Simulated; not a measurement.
# PdS2: the cost of one run

Method: plane waves, PAW.

2 further runs of the same task are left out: 2 that didn't finish. Runs told in other sessions of the task aren't counted.

### 1 The system as given

Symmetry: R3m, No. 160, trigonal system. The conventional cell has a = 3.445 Å, b = 3.445 Å, c = 14.678 Å, α = 90.00°, β = 90.00°, γ = 120.00°. Pd (site symmetry 3m) is surrounded by 6 S at 2.44 to 2.48 Å. Around S (site symmetry 3m) lie 3 Pd at 2.48 Å. S (site symmetry 3m) has 3 Pd at 2.44 Å in its first shell of neighbours.

Structure file:

```xyz
3
Lattice="1.7224 0.9944 4.8927 -1.7224 0.9944 4.8927 0.0000 -1.9888 4.8927" Properties=species:S:1:pos:R:3 pbc="T T T"
Pd    0.0000    0.0000   -0.0273
S     0.0000    0.0000    6.3524
S     0.0000    0.0000    3.4603
```

Cell and atoms come from an earlier r2SCAN+rVV10 relaxation.

### 2 PBE, anion s p, 6×6×6

File input.yaml:

```yaml
crystal:
  lattice:
    - [1.7223704982, 0.9944110708, 4.8926904123]
    - [-1.7223704982, 0.9944110708, 4.8926904123]
    - [0.0, -1.9888221416, 4.8926904123]
  atoms:
    - { symbol: Pd, position: [-0.0018610676, -0.0018610676, -0.0018610676] }
    - { symbol: S, position: [0.4327826042, 0.4327826042, 0.4327826042] }
    - { symbol: S, position: [0.2357451299, 0.2357451299, 0.2357451299] }
kpoints:
  mp_grid: { grid: [6, 6, 6] }
  band_path:
    path:
      - [[0.0, 0.0, 0.0], [-0.5, -0.5, -0.5], [-0.5, -0.1942054766519, -0.8057945233481]]
      - [[-0.1942054766519, 0.1942054766519, -0.5], [7.254094045143e-17, -3.347754893069e-17, -0.5], [0.0, 0.0, 0.0], [9.433753737272e-17, 0.347102738326, -0.347102738326]]
      - [[-0.347102738326, -2.372879398389e-17, -0.652897261674], [-0.5, -2.372879398389e-17, -0.5], [0.0, 0.0, 0.0]]
    npoints: 10
hamiltonian:
  xc: pbe
scf:
  occupations: { method: fermi_dirac, width: 0.02 }
  n_extra_bands: 6
output:
  forces: false
  stress: false
  eigenvalues: true
  wannier:
    kmesh: [6, 6, 6]
    projections: [{ species: S, l: s, shell: 3 }, { species: S, l: p, shell: 3 }]
    minimise: true
    write_hr: true
    conv_tol: 1.0e-08
    max_iter: 3000
  write_density: true
  write_potential: true
  elf: true
  volumetric_format: npy
```

Run with:

```bash
$ dft run input.yaml --threads 4 --pin off --max-ram 3686MiB --backend cpu --events-out ev --progress --plain --runs-dir out
```

Q: Estimate wall time and peak memory on 4 threads of Arm Neoverse V1, shared host.

About 3.6 s, with a peak of 0.41 GiB.
